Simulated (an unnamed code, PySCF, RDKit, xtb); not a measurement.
# Isomers of C4H8ClFSi, a sample narrowed down, part 2 of 3

A sample of isomers of C4H8ClFSi is drawn. Aim: find which of them has the lowest free energy at 298.15 K, then its properties. The sample is small against all isomers, and the most stable one of this formula need not be in it.

xtb, the unnamed code and PySCF; isolated molecules.

## (6) Ranking at PBE0-D3(BJ)/def2-SVP

```
label     spin  r2SCAN-D4/def2-SVP (kcal/mol)  PBE0-D3(BJ)/def2-SVP, relaxed (kcal/mol)  time
c997a  singlet                            0.0                                       0.0  26 s
c020a  singlet                           13.3                                      15.8  31 s
c099c  singlet                           15.4                                      16.4  19 s
```

c997a: Bond lengths: C1–C2 1.539 Å, C2–C3 1.536 Å, C3–C4 1.540 Å, C1–Si7 1.870 Å, C4–Si7 1.870 Å, Cl5–Si7 2.063 Å, F6–Si7 1.625 Å, C1–H8 1.099 Å, C1–H9 1.104 Å, C2–H10 1.101 Å, C2–H11 1.104 Å, C3–H12 1.104 Å, C3–H13 1.101 Å, C4–H14 1.100 Å, C4–H15 1.103 Å. Some angles: C1–C2–C3 109.1°, C2–C1–Si7 102.1°, C2–C3–C4 109.0°, C3–C4–Si7 102.0°, C1–Si7–C4 98.0°, C1–Si7–Cl5 114.3°, C1–Si7–F6 112.2°, C4–Si7–Cl5 113.8°, C4–Si7–F6 112.7°, Cl5–Si7–F6 106.0°.

c020a: Bond lengths: C1–C2 1.341 Å, C2–C3 1.501 Å, C2–Si7 1.859 Å, C4–Si7 1.853 Å, Cl5–Si7 2.070 Å, F6–Si7 1.626 Å, C1–H8 1.097 Å, C1–H9 1.094 Å, C3–H10 1.102 Å, C3–H11 1.103 Å, C3–H12 1.100 Å, C4–H13 1.100 Å, C4–H14 1.101 Å, C4–H15 1.100 Å. Some angles: C1–C2–C3 123.2°, C1–C2–Si7 117.9°, C3–C2–Si7 118.9°, C2–Si7–C4 115.3°, C2–Si7–Cl5 108.7°, C2–Si7–F6 108.0°, C4–Si7–Cl5 108.7°, C4–Si7–F6 108.7°, Cl5–Si7–F6 107.1°, C2–C1–H8 121.4°.

c099c: Bond lengths: C2–C3 1.514 Å, C2–C4 1.510 Å, C3–C4 1.489 Å, C1–Si7 1.852 Å, C2–Si7 1.843 Å, Cl5–Si7 2.073 Å, F6–Si7 1.626 Å, C1–H8 1.100 Å, C1–H9 1.101 Å, C1–H10 1.100 Å, C2–H11 1.097 Å, C3–H12 1.094 Å, C3–H13 1.093 Å, C4–H14 1.093 Å, C4–H15 1.094 Å. Some angles: C2–C3–C4 60.4°, C3–C2–C4 59.0°, C3–C2–Si7 120.7°, C4–C2–Si7 121.6°, C2–C4–C3 60.6°, C1–Si7–C2 115.2°, C1–Si7–Cl5 109.4°, C1–Si7–F6 108.0°, C2–Si7–Cl5 107.9°, C2–Si7–F6 109.6°.

## (7) Vibrations and thermal terms

The lowest few in one piece go on as finalists. In this search the thermal terms come from GFN2-xTB at its own nearest minimum. The first, c997a:

start.xyz

```xyz
15
c997a
C      0.878135     1.809163     0.229791
C      0.982382     0.907676     1.473251
C     -0.260439     0.007758     1.545743
C     -0.467236    -0.671837     0.179742
Cl     1.281581     0.027282    -2.526100
F     -1.220895     1.391421    -1.733066
Si     0.046855     0.679054    -1.006879
H      1.843592     2.220321    -0.096641
H      0.203324     2.662049     0.419549
H      1.103998     1.495180     2.396937
H      1.880259     0.270562     1.387984
H     -1.140539     0.631525     1.781916
H     -0.173040    -0.727979     2.360756
H     -1.491780    -1.039249     0.022101
H      0.212475    -1.532400     0.062704
```

Started as:

```bash
$ xtb start.xyz --gfn 2 --ohess tight
```

Output, shortened:

```text
[...]
         ::                     SUMMARY                     ::
         :::::::::::::::::::::::::::::::::::::::::::::::::::::
         :: total energy             -23.756108927059 Eh    ::
         :: gradient norm              0.000077113443 Eh/a0 ::
         :: HOMO-LUMO gap              6.222803969140 eV    ::
         ::.................................................::
         :: SCC energy               -23.971559036287 Eh    ::
         :: -> isotropic ES            0.035942352035 Eh    ::
         :: -> anisotropic ES          0.001716219494 Eh    ::
         :: -> anisotropic XC          0.005566726462 Eh    ::
         :: -> dispersion             -0.011369771048 Eh    ::
         :: repulsion energy           0.215450109227 Eh    ::
         :: add. restraining           0.000000000000 Eh    ::
         :: total charge               0.000000000000 e     ::
         :::::::::::::::::::::::::::::::::::::::::::::::::::::
[...]
          | TOTAL ENERGY              -23.756108927078 Eh   |
          | TOTAL ENTHALPY            -23.631254080521 Eh   |
          | TOTAL FREE ENERGY         -23.673650697845 Eh   |
          | GRADIENT NORM               0.000076994735 Eh/α |
[...]
```

## (8) Thermal terms of the finalists

As xtb prints them, at 298.15 K, with its own treatment of low modes:

```csv
label,SMILES,spin,lowest mode (cm⁻¹),zero-point (kcal/mol),G − E (kcal/mol)
c997a,F[Si]1(Cl)CCCC1,singlet,71,72.7,51.7
c020a,C=C(C)[Si@](C)(F)Cl,singlet,27,69.3,46.7
c099c,C[Si@](F)(Cl)C1CC1,singlet,22,70.5,48.2
```

## (9) Energies at the top level

Each finalist gets a single point at CCSD(T)/def2-SVP + MP2/def2-TZVPP - MP2/def2-SVP.

c997a, CCSD(T)/def2-SVP:

input.yaml

```yaml
basis:
  gaussian: {orbitals: def2-SVP}
crystal:
  periodic: [false, false, false]
  atoms:
    - {symbol: C, position_ang: [0.878135, 1.809163, 0.229791]}
    - {symbol: C, position_ang: [0.982382, 0.907676, 1.473251]}
    - {symbol: C, position_ang: [-0.260439, 0.007758, 1.545743]}
    - {symbol: C, position_ang: [-0.467236, -0.671837, 0.179742]}
    - {symbol: Cl, position_ang: [1.281581, 0.027282, -2.526100]}
    - {symbol: F, position_ang: [-1.220895, 1.391421, -1.733066]}
    - {symbol: Si, position_ang: [0.046855, 0.679054, -1.006879]}
    - {symbol: H, position_ang: [1.843592, 2.220321, -0.096641]}
    - {symbol: H, position_ang: [0.203324, 2.662049, 0.419549]}
    - {symbol: H, position_ang: [1.103998, 1.495180, 2.396937]}
    - {symbol: H, position_ang: [1.880259, 0.270562, 1.387984]}
    - {symbol: H, position_ang: [-1.140539, 0.631525, 1.781916]}
    - {symbol: H, position_ang: [-0.173040, -0.727979, 2.360756]}
    - {symbol: H, position_ang: [-1.491780, -1.039249, 0.022101]}
    - {symbol: H, position_ang: [0.212475, -1.532400, 0.062704]}
correlation: {method: ccsd_t, frozen_orbitals: {H: 0, F: 1, C: 1, Cl: 5, Si: 5}}
```

Started as:

```bash
$ dft run input.yaml --threads 4 --pin off --max-ram 7830MiB --events-out events.jsonl --progress --plain --runs-dir runs
```

Output, shortened:

```text
Warning: RAYON_NUM_THREADS=4 ignored (pool sized by the plan → 4); use --threads N
Functional definition: HF
  name "HF"
[...]
1454 factors; integrals over basis functions are off by at most 1.5e-3 eV
[...]
mean field -27312.28753599 eV, -1003.7080540143 hartree, gradient 1.5e-6 eV, S^2 0.000000; 0 other end points of the search recorded, 0 dependent functions left out
15 core orbitals not correlated: weight in the atoms' cores, before any rotation towards them, 1.000 or more for the frozen orbitals, at most 0.000 for the correlated occupied ones
reference -27312.28753599 eV, -1003.7080540143 hartree; 21, 21 occupied and 110, 110 virtual orbitals, 1454 factors
second order -26.42043865 eV of doubles, -0.00000000 eV of singles
cycle   1  -27.49161787 eV  change    -1.1e0 eV  update   1.0e-1
[...]
cycle   8  -28.22161505 eV  change    1.1e-5 eV  update   2.4e-5
perturbative correction -0.77786623 eV, -0.0285860567 hartree
Total energy: -27341.28701727 eV, -1004.7737652947 hartree
```

Run time: 26 s. Hardware: 4 threads of Arm Neoverse V1, shared host; peak memory 1.2 GiB.

## (10) c997a at MP2/def2-TZVPP

input.yaml

```yaml
crystal:
  periodic: [false, false, false]
  atoms:
    - symbol: C
      position_ang: [0.878135, 1.809163, 0.229791]
    - symbol: C
      position_ang: [0.982382, 0.907676, 1.473251]
    - symbol: C
      position_ang: [-0.260439, 0.007758, 1.545743]
    - symbol: C
      position_ang: [-0.467236, -0.671837, 0.179742]
    - symbol: Cl
      position_ang: [1.281581, 0.027282, -2.526100]
    - symbol: F
      position_ang: [-1.220895, 1.391421, -1.733066]
    - symbol: Si
      position_ang: [0.046855, 0.679054, -1.006879]
    - symbol: H
      position_ang: [1.843592, 2.220321, -0.096641]
    - symbol: H
      position_ang: [0.203324, 2.662049, 0.419549]
    - symbol: H
      position_ang: [1.103998, 1.495180, 2.396937]
    - symbol: H
      position_ang: [1.880259, 0.270562, 1.387984]
    - symbol: H
      position_ang: [-1.140539, 0.631525, 1.781916]
    - symbol: H
      position_ang: [-0.173040, -0.727979, 2.360756]
    - symbol: H
      position_ang: [-1.491780, -1.039249, 0.022101]
    - symbol: H
      position_ang: [0.212475, -1.532400, 0.062704]
basis:
  gaussian: {orbitals: def2-TZVPP}
correlation: {method: mp2, frozen_orbitals: {H: 0, F: 1, C: 1, Cl: 5, Si: 5}}
```

Started as:

```bash
$ dft run input.yaml --threads 4 --pin off --max-ram 7830MiB --events-out events.jsonl --progress --plain --runs-dir runs
```

Output, shortened:

```text
Warning: RAYON_NUM_THREADS=4 ignored (pool sized by the plan → 4); use --threads N
[... 2 set-up lines as earlier in the session ...]
[...]
2069 factors; integrals over basis functions are off by at most 1.1e-3 eV
[...]
mean field -27327.64812623 eV, -1004.2725452939 hartree, gradient 9.0e-6 eV, S^2 0.000000; 0 other end points of the search recorded, 0 dependent functions left out
15 core orbitals not correlated: weight in the atoms' cores, before any rotation towards them, 1.000 or more for the frozen orbitals, at most 0.000 for the correlated occupied ones
reference -27327.64812623 eV, -1004.2725452939 hartree; 21, 21 occupied and 315, 315 virtual orbitals, 2069 factors
second order -33.71430501 eV of doubles, -0.00000000 eV of singles
Total energy: -27361.36243124 eV, -1005.5115231506 hartree
```

It took 9.3 s on 4 threads of Arm Neoverse V1, shared host; peak memory 1.3 GiB.

## (11) c020a at CCSD(T)/def2-SVP

input.yaml

```yaml
crystal:
  periodic: [false, false, false]
  atoms:
    - {symbol: C, position_ang: [-0.657413, -0.706116, -1.805005]}
    - {symbol: C, position_ang: [-1.150377, -0.181641, -0.674001]}
    - {symbol: C, position_ang: [-2.322888, 0.755447, -0.644999]}
    - {symbol: C, position_ang: [0.429858, 0.749221, 1.869201]}
    - {symbol: Cl, position_ang: [-1.740555, -1.572552, 2.142149]}
    - {symbol: F, position_ang: [0.811656, -1.755329, 0.606775]}
    - {symbol: Si, position_ang: [-0.337584, -0.651452, 0.930323]}
    - {symbol: H, position_ang: [-1.091137, -0.465394, -2.783619]}
    - {symbol: H, position_ang: [0.189796, -1.398147, -1.797016]}
    - {symbol: H, position_ang: [-3.135910, 0.344559, -0.024263]}
    - {symbol: H, position_ang: [-2.050679, 1.728618, -0.202608]}
    - {symbol: H, position_ang: [-2.718512, 0.940734, -1.655005]}
    - {symbol: H, position_ang: [-0.326979, 1.508135, 2.118812]}
    - {symbol: H, position_ang: [1.215612, 1.226412, 1.263527]}
    - {symbol: H, position_ang: [0.877113, 0.389325, 2.807679]}
basis:
  gaussian:
    orbitals: def2-SVP
total_charge: 0
correlation:
  method: ccsd_t
  frozen_orbitals: {H: 0, F: 1, C: 1, Cl: 5, Si: 5}
```

Started as:

```bash
$ dft run input.yaml --threads 4 --pin off --max-ram 7830MiB --events-out events.jsonl --progress --plain --runs-dir runs
```

Output, shortened:

```text
Warning: RAYON_NUM_THREADS=4 ignored (pool sized by the plan → 4); use --threads N
[... 2 set-up lines as earlier in the session ...]
[...]
1455 factors; integrals over basis functions are off by at most 1.4e-3 eV
[...]
mean field -27311.93532535 eV, -1003.6951105120 hartree, gradient 1.7e-6 eV, S^2 0.000000; 0 other end points of the search recorded, 0 dependent functions left out
15 core orbitals not correlated: weight in the atoms' cores, before any rotation towards them, 1.000 or more for the frozen orbitals, at most 0.000 for the correlated occupied ones
reference -27311.93532535 eV, -1003.6951105120 hartree; 21, 21 occupied and 110, 110 virtual orbitals, 1455 factors
second order -26.19055203 eV of doubles, -0.00000000 eV of singles
cycle   1  -27.28418525 eV  change    -1.1e0 eV  update   1.1e-1
[...]
cycle   8  -28.06984733 eV  change   -6.1e-6 eV  update   3.7e-5
perturbative correction -0.79610962 eV, -0.0292564889 hartree
Total energy: -27340.80128230 eV, -1004.7559148639 hartree
```

It took 26 s on 4 threads of Arm Neoverse V1, shared host; peak memory 1.2 GiB.

## (12) The ranking

Energies in kcal/mol from c997a; G adds the thermal terms to the CCSD(T)/def2-SVP + MP2/def2-TZVPP - MP2/def2-SVP energy. The columns left of the relaxed level are at the tight-binding geometries.

```csv
label,SMILES,spin,GFN2-xTB,HF/STO-3G,r2SCAN-D4/def2-SVP,PBE0-D3(BJ)/def2-SVP,HF/def2-SVP,MP2/def2-SVP,CCSD(T)/def2-SVP + MP2/def2-TZVPP - MP2/def2-SVP,G,share at equilibrium,T1
c997a,F[Si]1(Cl)CCCC1,singlet,0.0,0.0,0.0,0.0,0.0,0.0,0.0,0.0,100.0 %,0.009
c020a,C=C(C)[Si@](C)(F)Cl,singlet,22.9,39.8,13.3,15.8,8.1,13.4,10.2,5.1,< 0.1 %,0.010
c099c,C[Si@](F)(Cl)C1CC1,singlet,18.9,35.1,15.4,16.4,14.1,15.3,15.8,12.3,< 0.1 %,0.009
```

Lowest found: c997a, `F[Si]1(Cl)CCCC1`, a singlet. Bond lengths: C1–C2 1.539 Å, C2–C3 1.536 Å, C3–C4 1.540 Å, C1–Si7 1.870 Å, C4–Si7 1.870 Å, Cl5–Si7 2.063 Å, F6–Si7 1.625 Å, C1–H8 1.099 Å, C1–H9 1.104 Å, C2–H10 1.101 Å, C2–H11 1.104 Å, C3–H12 1.104 Å, C3–H13 1.101 Å, C4–H14 1.100 Å, C4–H15 1.103 Å. Some angles: C1–C2–C3 109.1°, C2–C1–Si7 102.1°, C2–C3–C4 109.0°, C3–C4–Si7 102.0°, C1–Si7–C4 98.0°, C1–Si7–Cl5 114.3°, C1–Si7–F6 112.2°, C4–Si7–Cl5 113.8°, C4–Si7–F6 112.7°, Cl5–Si7–F6 106.0°.

```xyz
15

C     0.8781    1.8092    0.2298
C     0.9824    0.9077    1.4733
C    -0.2604    0.0078    1.5457
C    -0.4672   -0.6718    0.1797
Cl    1.2816    0.0273   -2.5261
F    -1.2209    1.3914   -1.7331
Si    0.0469    0.6791   -1.0069
H     1.8436    2.2203   -0.0966
H     0.2033    2.6620    0.4195
H     1.1040    1.4952    2.3969
H     1.8803    0.2706    1.3880
H    -1.1405    0.6315    1.7819
H    -0.1730   -0.7280    2.3608
H    -1.4918   -1.0392    0.0221
H     0.2125   -1.5324    0.0627
```

## (13) Density, orbitals and dipole (PBE0/def2-SVPD)

input.yaml

```yaml
crystal:
  periodic: [false, false, false]
  atoms:
    - {symbol: C, position_ang: [0.878135, 1.809163, 0.229791]}
    - {symbol: C, position_ang: [0.982382, 0.907676, 1.473251]}
    - {symbol: C, position_ang: [-0.260439, 0.007758, 1.545743]}
    - {symbol: C, position_ang: [-0.467236, -0.671837, 0.179742]}
    - {symbol: Cl, position_ang: [1.281581, 0.027282, -2.526100]}
    - {symbol: F, position_ang: [-1.220895, 1.391421, -1.733066]}
    - {symbol: Si, position_ang: [0.046855, 0.679054, -1.006879]}
    - {symbol: H, position_ang: [1.843592, 2.220321, -0.096641]}
    - {symbol: H, position_ang: [0.203324, 2.662049, 0.419549]}
    - {symbol: H, position_ang: [1.103998, 1.495180, 2.396937]}
    - {symbol: H, position_ang: [1.880259, 0.270562, 1.387984]}
    - {symbol: H, position_ang: [-1.140539, 0.631525, 1.781916]}
    - {symbol: H, position_ang: [-0.173040, -0.727979, 2.360756]}
    - {symbol: H, position_ang: [-1.491780, -1.039249, 0.022101]}
    - {symbol: H, position_ang: [0.212475, -1.532400, 0.062704]}
basis:
  gaussian: {orbitals: def2-SVPD}
magnetization: {spin_polarized: false, initial_magnetization: 0}
hamiltonian: {xc: pbe0}
output: {forces: true, orbitals: {seedname: orbitals}}
```

Started as:

```bash
$ dft run input.yaml --threads 4 --pin off --max-ram 7830MiB --events-out events.jsonl --progress --plain --runs-dir runs
```

Output, shortened:

```text
Warning: RAYON_NUM_THREADS=4 ignored (pool sized by the plan → 4); use --threads N
[... 2 set-up lines as earlier in the session ...]
[...]
1904 factors; their error is unknown
[...]
mean field -27373.51596830 eV, -1005.9581573994 hartree, gradient 2.0e-5 eV, S^2 0.000000; 0 other end points of the search recorded, 0 dependent functions left out
[...]
reference -27373.51601220 eV, -1005.9581590129 hartree; 36, 36 occupied and 182, 182 virtual orbitals, 1904 factors
[...]
Atom 10 at     1.880259     0.270562     1.387984 Å, force    -0.043350     0.029243     0.016460 eV/Å
Atom 11 at    -1.140539     0.631525     1.781916 Å, force     0.044560    -0.029194    -0.003118 eV/Å
Atom 12 at    -0.173040    -0.727979     2.360756 Å, force     0.009058     0.035798    -0.052994 eV/Å
Atom 13 at    -1.491780    -1.039249     0.022101 Å, force     0.047821     0.017561     0.019365 eV/Å
Atom 14 at     0.212475    -1.532400     0.062704 Å, force    -0.028750     0.036989     0.025970 eV/Å
Dipole moment:     0.083355    -0.056752     0.573035 e Å
```

Run time: 6.6 s. Hardware: 4 threads of Arm Neoverse V1, shared host; peak memory 0.8 GiB.

(Part 2 of 3 ends here.)
